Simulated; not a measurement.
# OPb (PbO) at wB97X/def2-TZVP (core potential)

Aim: the vertical singlet–triplet gap of OPb (PbO) at wB97X/def2-TZVP (core potential), from 2 runs. 

Program for the calculation: unnamed code.

## Step 1: The system as given

OPb: 2 atoms, total charge 0, spin state singlet. As SMILES, `[O][Pb]`. Geometry: the measured bond length.

Bond lengths: O1–Pb2 1.922 Å.

## Step 2: The energy at wB97X/def2-TZVP (core potential)

run.yaml

```yaml
crystal:
  periodic: [false, false, false]
  atoms:
    - {symbol: O, position_ang: [0.000000, 0.000000, 0.000000]}
    - {symbol: Pb, position_ang: [0.000000, 0.000000, 1.921813]}
basis:
  gaussian: {orbitals: def2-TZVP}
hamiltonian: {xc: {name: wB97X}}
accuracy: high
output: {orbitals: {seedname: orbitals}}
```

Launch:

```
$ dft run run.yaml --threads 1 --pin off --max-ram 3480MiB --events-out events.jsonl --progress --plain --runs-dir runs
```

The log of the run:

```text
Warning: RAYON_NUM_THREADS=1 ignored (pool sized by the plan → 1); use --threads N
Functional definition: wB97X
  name "wB97X"
  parameter omega = 0.3/bohr
  parameter cx = 0.157706
  parameter cx1 = 0.726479
  parameter cx2 = 1.04760
  parameter cx3 = -5.70635
  parameter cx4 = 13.2794
  parameter css1 = -4.33879
  parameter css2 = 18.2308
  parameter css3 = -31.7430
  parameter css4 = 17.2901
  parameter cos1 = 2.37031
  parameter cos2 = -11.3995
  parameter cos3 = 6.58405
  parameter cos4 = -3.78132
  exchange = spin_sum(e_x_unif_sr(omega)*poly(b97_u_x, 1 - cx, cx1, cx2, cx3, cx4)) + cx*exact_x_sr(omega)
      + exact_x_lr(omega)
  correlation = spin_sum(e_c_pw_same_spin*poly(b97_u_same, 1, css1, css2, css3, css4))
      + integral(e_c_pw_opposite_spin*poly(b97_u_opposite, 1, cos1, cos2, cos3, cos4))
1297 factors; integrals over basis functions are off by at most 3.3e-9 eV
263 factors; integrals over basis functions are off by at most 1.4e-9 eV
mean field evaluation 1: about -7283.7102 eV, gradient 7.7e1 eV
mean field evaluation 2: about -7160.9706 eV, gradient 2.0e2 eV
mean field evaluation 4: about -7295.8591 eV, gradient 9.4e0 eV
mean field evaluation 8: about -7295.9966 eV, gradient 5.2e-1 eV
mean field evaluation 16: about -7295.9971 eV, gradient 2.7e-5 eV
mean field -7295.99705515 eV, -268.1229463724 hartree, gradient 5.0e-8 eV, S^2 0.000000; 0 other end points of the search recorded, 0 dependent functions left out
reference -7295.99705246 eV, -268.1229462734 hartree; 15, 15 occupied and 66, 66 virtual orbitals, 1297 factors
Total energy: -7295.99705246 eV, -268.1229462734 hartree
```

It took 4.8 s on 1 thread of AMD EPYC 9R45 (Zen 5), shared host; peak memory 0.32 GiB.

## Step 3: The triplet

run.yaml

```yaml
crystal:
  periodic: [false, false, false]
  atoms:
    - symbol: O
      position_ang: [0.000000, 0.000000, 0.000000]
    - symbol: Pb
      position_ang: [0.000000, 0.000000, 1.921813]
basis:
  gaussian:
    orbitals: def2-TZVP
total_charge: 0
magnetization:
  spin_polarized: true
  initial_magnetization: 2
hamiltonian:
  xc: {name: wB97X}
accuracy: high
output: {orbitals: {seedname: orbitals}}
```

Launch:

```
$ dft run run.yaml --threads 1 --pin off --max-ram 3480MiB --events-out events.jsonl --progress --plain --runs-dir runs
```

The log of the run, shortened:

```text
Warning: RAYON_NUM_THREADS=1 ignored (pool sized by the plan → 1); use --threads N
[... 2 set-up lines as earlier in the session ...]
[...]
      + exact_x_lr(omega)
[...]
      + integral(e_c_pw_opposite_spin*poly(b97_u_opposite, 1, cos1, cos2, cos3, cos4))
1297 factors; integrals over basis functions are off by at most 3.3e-9 eV
263 factors; integrals over basis functions are off by at most 1.4e-9 eV
[...]
mean field -7293.52277865 eV, -268.0320183883 hartree, gradient 1.1e-8 eV, S^2 2.007852; 5 other end points of the search recorded, 0 dependent functions left out
reference -7293.52277804 eV, -268.0320183655 hartree; 16, 14 occupied and 65, 67 virtual orbitals, 1297 factors
Total energy: -7293.52277804 eV, -268.0320183655 hartree
```

Run time: 41 s. Hardware: 1 thread of AMD EPYC 9R45 (Zen 5), shared host; peak memory 0.56 GiB.

## Step 4: Results

Level: wB97X/def2-TZVP (core potential).

| quantity | value |
| --- | --- |
| singlet: total energy | -268.12295 Eh |
| singlet: HOMO energy | -9.51 eV |
| singlet: LUMO energy | -0.41 eV |
| singlet: HOMO–LUMO gap | 9.10 eV |
| triplet: total energy | -268.03202 Eh |
| triplet: HOMO energy (highest over α and β) | -6.30 eV |
| triplet: LUMO energy (lowest over α and β) | -2.44 eV |
| triplet: ⟨S²⟩ | 2.008 |
| vertical energy of the triplet above the singlet | 2.474 eV |

What this shows: At this shape the triplet lies 2.47 eV (57 kcal/mol) above the singlet.
